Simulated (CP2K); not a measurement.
# GeHSF (SMILES [F][Ge][SH]) at PM6

What is the energy change on altering one bond length of GeHSF at PM6? 

Program for the calculation: CP2K 2026.2.

## (1) The molecule

The species is GeHSF (4 atoms), meant as a singlet with charge 0. As SMILES, `[F][Ge][SH]`. Geometry: a GFN2-xTB relaxation, a rough one for these elements and not checked as a minimum.

Bond lengths: F1–Ge2 1.809 Å, Ge2–S3 2.249 Å, S3–H4 1.332 Å. Angles: F1–Ge2–S3 96.2°, Ge2–S3–H4 93.5°.

## (2) The energy at PM6

Input file molecule.inp:

```
&FORCE_EVAL
  METHOD Quickstep
  &DFT
    &QS
      METHOD PM6
      EPS_DEFAULT 1.0E-10
      &SE
        &COULOMB
          CUTOFF [angstrom] 50
          RC_RANGE [angstrom] 0
        &END
        &EXCHANGE
          CUTOFF [angstrom] 50
          RC_RANGE [angstrom] 0
        &END
      &END
    &END
    ! isolated system
    &POISSON
      PERIODIC NONE
      POISSON_SOLVER ANALYTIC
    &END
    ! SCF settings
    &SCF
      SCF_GUESS ATOMIC
      EPS_SCF 1.0E-06
      MAX_SCF 80
      ADDED_MOS 4
      &DIAGONALIZATION
        ALGORITHM STANDARD
      &END
      &MIXING
        METHOD DIRECT_P_MIXING
        ALPHA 0.4
      &END
    &END
    &PRINT
      &MOMENTS
        PERIODIC F
        REFERENCE COM
        MAX_MOMENT 1
      &END
      &MO ON
        ENERGIES T
        OCCUPATION_NUMBERS T
        NDIGITS 6
        &EACH
          QS_SCF 0
        &END
        ADD_LAST NUMERIC
      &END
      &HIRSHFELD OFF
      &END
    &END
  &END
  ! atoms, cell and kinds
  &SUBSYS
    &CELL
      ABC 13.7 10.9 12.1
      PERIODIC NONE
    &END
    &COORD
      UNIT bohr
      F     -3.7324548     0.9413104     1.1138046
      Ge    -0.5954338    -0.0947509     1.9934721
      S      1.0279354    -0.0393819    -1.9343804
      H      3.2999531    -0.8071776    -1.1728963
    &END
    &TOPOLOGY
      &CENTER_COORDINATES
      &END
    &END
  &END
&END
&GLOBAL
  PROJECT_NAME molecule
  RUN_TYPE ENERGY
  PRINT_LEVEL MEDIUM
&END
```

Launch:

```console
$ OMP_NUM_THREADS=1 cp2k.psmp -i molecule.inp -o molecule.out
```

Log:

```text
CP2K| version string:                                       CP2K version 2026.2
[...]
 GLOBAL| Method name                                                        CP2K
[...]
 GLOBAL| Run type                                                         ENERGY
[...]
                             - Atoms:                                          4
[...]
                             - Spherical basis functions:                     18
[...]
 Number of electrons:                                                         18
[...]
     1 P_Mix/Diag. 0.40E+00    0.0     0.85381529       -24.9542552033 -2.50E+01
[...]
    20 DIIS/Diag.  0.21E-06    0.0     0.00000063       -27.2028495723 -1.60E-12
  *** SCF run converged in    20 steps ***
  Core-core repulsion energy [eV]:                            572.24231408828803
  Core Hamiltonian energy [eV]:                             -1223.65299671962202
  Two-electron integral energy [eV]:                         -177.63299814423021
  Electronic energy [eV]:                                   -1312.46949579173724
  Total energy [eV]:                                         -740.22718170344922
  Atomic reference energy [eV]:                               737.65912805954508
  Heat of formation [kcal/mol]:                               -59.22072858218286
[...]
 SE_DIPOLE| Moment [Debye]         -2.67415163       1.16143554      -2.81031341
 SE_DIPOLE| Derivative [a.u.]       0.00000000       0.00000000       0.00000000
 ENERGY| Total FORCE_EVAL ( QS ) energy [hartree]            -27.202849572279263
[...]
```

Wall time 0.22 s (1 thread of Arm Neoverse V2, shared host).

## (3) The distorted shape at the same level

Input file mol.inp:

```
&GLOBAL
 PROJECT_NAME mol
 RUN_TYPE ENERGY
 PRINT_LEVEL MEDIUM
&END

&FORCE_EVAL
 METHOD QS
 &DFT
  &QS
   METHOD PM6
   EPS_DEFAULT 1.0E-10
   &SE
    &COULOMB
     CUTOFF [angstrom] 50
     RC_RANGE [angstrom] 0
    &END
    &EXCHANGE
     CUTOFF [angstrom] 50
     RC_RANGE [angstrom] 0
    &END
   &END
  &END
  # no periodic images
  &POISSON
   PERIODIC NONE
   POISSON_SOLVER ANALYTIC
  &END
  # SCF settings
  &SCF
   SCF_GUESS ATOMIC
   EPS_SCF 1.0E-06
   MAX_SCF 80
   ADDED_MOS 4
   &DIAGONALIZATION
    ALGORITHM STANDARD
   &END
   &MIXING
    METHOD DIRECT_P_MIXING
    ALPHA 0.4
   &END
  &END
  # extra output
  &PRINT
   &MOMENTS
    PERIODIC F
    REFERENCE COM
    MAX_MOMENT 1
   &END
   &MO ON
    ENERGIES T
    OCCUPATION_NUMBERS T
    NDIGITS 6
    &EACH
     QS_SCF 0
    &END
    ADD_LAST NUMERIC
   &END
   &HIRSHFELD OFF
   &END
  &END
 &END
 # structure
 &SUBSYS
  # vacuum box
  &CELL
   ABC 14.9 11.3 12.1
   PERIODIC NONE
  &END
  &COORD
   UNIT bohr
   F     -6.0045292     1.7091250     0.3523016
   Ge    -2.8675082     0.6730638     1.2319692
   S     -1.2441390     0.7284327    -2.6958833
   H      3.2999531    -0.8071776    -1.1728963
  &END
  &TOPOLOGY
   &CENTER_COORDINATES
   &END
  &END
 &END
&END
```

Launch:

```console
$ OMP_NUM_THREADS=1 cp2k.psmp -i mol.inp -o mol.out
```

Log:

```text
CP2K| version string:                                       CP2K version 2026.2
[...]
 GLOBAL| Method name                                                        CP2K
[...]
 GLOBAL| Run type                                                         ENERGY
[...]
                             - Atoms:                                          4
[...]
                             - Spherical basis functions:                     18
[...]
 Number of electrons:                                                         18
[...]
     1 P_Mix/Diag. 0.40E+00    0.0     0.91350970       -25.1087758183 -2.51E+01
[...]
    24 DIIS/Diag.  0.24E-06    0.0     0.00000065       -27.0197096731 -1.06E-12
  *** SCF run converged in    24 steps ***
  Core-core repulsion energy [eV]:                            541.44092594986762
  Core Hamiltonian energy [eV]:                             -1218.79584028464546
  Two-electron integral energy [eV]:                         -115.77755454379277
  Electronic energy [eV]:                                   -1276.68461755654175
  Total energy [eV]:                                         -735.24369160667402
  Atomic reference energy [eV]:                               737.65912805954508
  Heat of formation [kcal/mol]:                                55.70129226954690
[...]
 SE_DIPOLE| Moment [Debye]         -5.55910658       2.03344331      -3.01495483
 SE_DIPOLE| Derivative [a.u.]       0.00000000       0.00000000       0.00000000
 ENERGY| Total FORCE_EVAL ( QS ) energy [hartree]            -27.019709673072171
[...]
```

Run time: 0.22 s. Hardware: 1 thread of Arm Neoverse V2, shared host.

## (4) Summary of results

Level: PM6.

```
                                                         quantity           value
                                        first shape: total energy    -27.20285 Eh
                                       first shape: dipole moment          4.05 D
                                         first shape: HOMO energy        -8.96 eV
                                         first shape: LUMO energy        -1.32 eV
                                       first shape: HOMO–LUMO gap         7.64 eV
                                   first shape: heat of formation  -59.2 kcal/mol
                                    distorted shape: total energy    -27.01971 Eh
                                   distorted shape: dipole moment          6.64 D
                                     distorted shape: HOMO energy        -8.52 eV
                                     distorted shape: LUMO energy        -2.70 eV
                                   distorted shape: HOMO–LUMO gap         5.82 eV
                               distorted shape: heat of formation   55.7 kcal/mol
energy change with the S3–H4 bond stretched from 1.332 to 2.663 Å        4.983 eV
```

One bond (distorted shape) is far stretched, which a spin-restricted single reference describes badly. With the S3–H4 bond stretched from 1.332 to 2.663 Å the energy rises by 4.98 eV (481 kJ/mol). The first shape isn't relaxed at this level, so the change isn't measured from a minimum. A restricted reference can't describe the breaking bond well at this length.
